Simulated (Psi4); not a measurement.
# wB97M-V/def2-SVP run of CH5FOSi (SMILES CO[SiH2]F)

Aim: the energy change on altering one bond length of CH5FOSi at wB97M-V/def2-SVP, from 2 runs. 

The results are computed with Psi4 1.11.

1 further run of the same task is left out (set aside as unsound or not needed). Runs told in other sessions of the task aren't counted.

## (1) The structure to begin with

The species is CH5FOSi (9 atoms), meant as a singlet with charge 0. SMILES: `CO[SiH2]F`. The shape is that of a PBE0-D4/def2-TZVP optimisation. This is one conformer, not always the lowest.

Bond lengths: C1–O2 1.412 Å, O2–Si3 1.623 Å, Si3–F4 1.598 Å, C1–H5 1.094 Å, C1–H6 1.091 Å, C1–H7 1.096 Å, Si3–H8 1.474 Å, Si3–H9 1.483 Å. Some angles: C1–O2–Si3 125.2°, O2–Si3–F4 111.1°, O2–C1–H5 110.6°, O2–C1–H6 108.3°, O2–C1–H7 111.7°, O2–Si3–H8 106.8°, O2–Si3–H9 110.6°, F4–Si3–H8 108.2°, F4–Si3–H9 105.9°, H5–C1–H6 108.8°.

## (2) The energy at wB97M-V/def2-SVP

ch5fosi.xyz

```xyz
9
CH5FOSi
C     -0.280200     1.150700    -0.688400
O     -0.743600    -0.064200    -0.138000
Si     0.168900    -1.127700     0.679900
F      1.202000    -1.865200    -0.290100
H      0.189600     0.979000    -1.660800
H     -1.135900     1.813600    -0.823000
H      0.443400     1.643500    -0.029000
H     -0.748200    -2.141700     1.231900
H      0.992400    -0.434200     1.700300
```

run.py

```python
import numpy as np
from ase.calculators.psi4 import Psi4
from ase.io import read

mol = read('ch5fosi.xyz')
calc = Psi4(atoms=mol, method='wb97m-v', basis='def2-SVP', memory='2200MB', num_threads=1, charge=0, multiplicity=1, label='psi4-calc', reference='rks')
calc.psi4.set_options({'puream': True, 'e_convergence': 1e-09, 'd_convergence': 1e-08, 'scf_type': 'pk', 'dft_radial_points': 99, 'dft_spherical_points': 590})
mol.calc = calc

print(f'energy: {mol.get_potential_energy():.6f} eV')
```

Run with:

```console
$ python run.py
```

psi4-calc.dat:

```text
[...]
  Running in c1 symmetry.
[...]
  Nuclear repulsion =  182.271974550983259
[...]
  Multiplicity = 1
[...]
  Nalpha       = 21
  Nbeta        = 21
[...]
    Number of basis functions: 85
[...]
   @RKS iter   1:  -505.27140247268920   -5.96347e-01   6.40016e-03 ADIIS/DIIS
[...]
   @RKS iter  11:  -505.39531384109614   -8.24230e-12   4.95643e-09 DIIS
[...]
    Orbital Energies [Eh]
    ---------------------
    Doubly Occupied:
       1A    -66.451464     2A    -24.891875     3A    -19.349441
       4A    -10.417844     5A     -5.492645     6A     -3.812441
       7A     -3.810474     8A     -3.808637     9A     -1.290344
      10A     -1.142493    11A     -0.813012    12A     -0.670233
      13A     -0.596906    14A     -0.580369    15A     -0.577498
      16A     -0.543978    17A     -0.540742    18A     -0.503369
      19A     -0.444978    20A     -0.417437    21A     -0.405786
[...]
  @RKS Final Energy:  -505.39531384109614
   => Energetics <=
    Nuclear Repulsion Energy =            182.2719745509832592
    One-Electron Energy =               -1060.4388834154171946
    Two-Electron Energy =                 407.4778048237774328
    DFT Exchange-Correlation Energy =     -34.8775816350313690
    Empirical Dispersion Energy =           0.0000000000000000
    VV10 Nonlocal Energy =                  0.1713718345917372
    Total Energy =                       -505.3953138410961401
[...]
 Multipole Moments:
 ------------------------------------------------------------------------------------
     Multipole            Electronic (a.u.)      Nuclear  (a.u.)        Total (a.u.)
 ------------------------------------------------------------------------------------
 L = 1.  Multiply by 2.5417464519 to convert [e a0] to [Debye]
 Dipole X            :          1.9312292           -1.9439440           -0.0127148
 Dipole Y            :         -5.3084021            5.9446443            0.6362422
 Dipole Z            :         -0.4077992            0.5177225            0.1099232
 Magnitude           :                                                    0.6457932
[...]
```

The script printed:

```text
energy: -13752.506980 eV
```

It took 3.4 min on 1 thread of AMD EPYC 7R43 (Zen 3), shared host; peak memory 1.2 GiB.

## (3) The distorted shape at the same level

run.py

```python
import psi4

psi4.set_memory(2200000000)
psi4.set_num_threads(1)
psi4.core.set_output_file('psi4.out', False)

m = psi4.geometry("""
C     -0.553946     1.469745    -0.933766
O     -1.017346     0.254845    -0.383366
Si     0.168900    -1.127700     0.679900
F      1.202000    -1.865200    -0.290100
H     -0.084146     1.298045    -1.906166
H     -1.409646     2.132645    -1.068366
H      0.169654     1.962545    -0.274366
H     -0.748200    -2.141700     1.231900
H      0.992400    -0.434200     1.700300
symmetry c1
""")

psi4.set_options({
    'reference': 'rks',
    'puream': True,
    'e_convergence': 1e-09,
    'd_convergence': 1e-08,
    'scf_type': 'pk',
    'dft_radial_points': 99,
    'dft_spherical_points': 590,
})

energy_value, wavefunction = psi4.energy('wb97m-v/def2-SVP', return_wfn=True)
print(f'total energy {energy_value:.8f} hartree = {energy_value * 27.211386:.5f} eV')
```

Run with:

```console
$ python run.py
```

psi4.out:

```text
[...]
  Running in c1 symmetry.
[...]
  Nuclear repulsion =  166.625857102201280
[...]
  Multiplicity = 1
[...]
  Nalpha       = 21
  Nbeta        = 21
[...]
    Number of basis functions: 85
[...]
   @RKS iter   1:  -505.16871992221780   -9.14812e-01   6.94292e-03 ADIIS/DIIS
[...]
   @RKS iter  12:  -505.32931417012924   -5.62750e-12   4.15678e-09 DIIS
[...]
    Orbital Energies [Eh]
    ---------------------
    Doubly Occupied:
       1A    -66.497799     2A    -24.919458     3A    -19.318678
       4A    -10.387103     5A     -5.534022     6A     -3.853905
       7A     -3.852113     8A     -3.849818     9A     -1.315662
      10A     -1.062560    11A     -0.758534    12A     -0.684322
      13A     -0.578016    14A     -0.577710    15A     -0.570539
      16A     -0.529028    17A     -0.528348    18A     -0.500430
      19A     -0.460362    20A     -0.368354    21A     -0.349884
[...]
  @RKS Final Energy:  -505.32931417012924
   => Energetics <=
    Nuclear Repulsion Energy =            166.6258571022012802
    One-Electron Energy =               -1029.2078264462388688
    Two-Electron Energy =                 391.8503587750023485
    DFT Exchange-Correlation Energy =     -34.7703411045241637
    Empirical Dispersion Energy =           0.0000000000000000
    VV10 Nonlocal Energy =                  0.1726375034301786
    Total Energy =                       -505.3293141701292370
[...]
 Multipole Moments:
 ------------------------------------------------------------------------------------
     Multipole            Electronic (a.u.)      Nuclear  (a.u.)        Total (a.u.)
 ------------------------------------------------------------------------------------
 L = 1.  Multiply by 2.5417464519 to convert [e a0] to [Debye]
 Dipole X            :          2.6530934           -2.3149822            0.3381111
 Dipole Y            :         -6.3796286            6.3770813           -0.0025473
 Dipole Z            :          0.4187647            0.1851508            0.6039155
 Magnitude           :                                                    0.6921268
[...]
```

On the terminal:

```text
total energy -505.32931417 hartree = -13750.71102 eV
```

It took 3.6 min on 1 thread of AMD EPYC 7R43 (Zen 3), shared host; peak memory 1.5 GiB.

## (4) Summary of results

Level: wB97M-V/def2-SVP.

| quantity | value |
| --- | --- |
| first shape: total energy | -505.39531 Eh |
| first shape: dipole moment | 1.64 D |
| first shape: HOMO energy | -11.04 eV |
| first shape: LUMO energy | 3.31 eV |
| first shape: HOMO–LUMO gap | 14.36 eV |
| distorted shape: total energy | -505.32931 Eh |
| distorted shape: dipole moment | 1.76 D |
| distorted shape: HOMO energy | -9.52 eV |
| distorted shape: LUMO energy | 1.56 eV |
| distorted shape: HOMO–LUMO gap | 11.08 eV |
| energy change with the O2–Si3 bond stretched from 1.623 to 2.109 Å | 1.796 eV |

**Reading.** With the O2–Si3 bond stretched from 1.623 to 2.109 Å the energy rises by 1.80 eV (173 kJ/mol). The first shape isn't relaxed at this level, so the change isn't measured from a minimum.
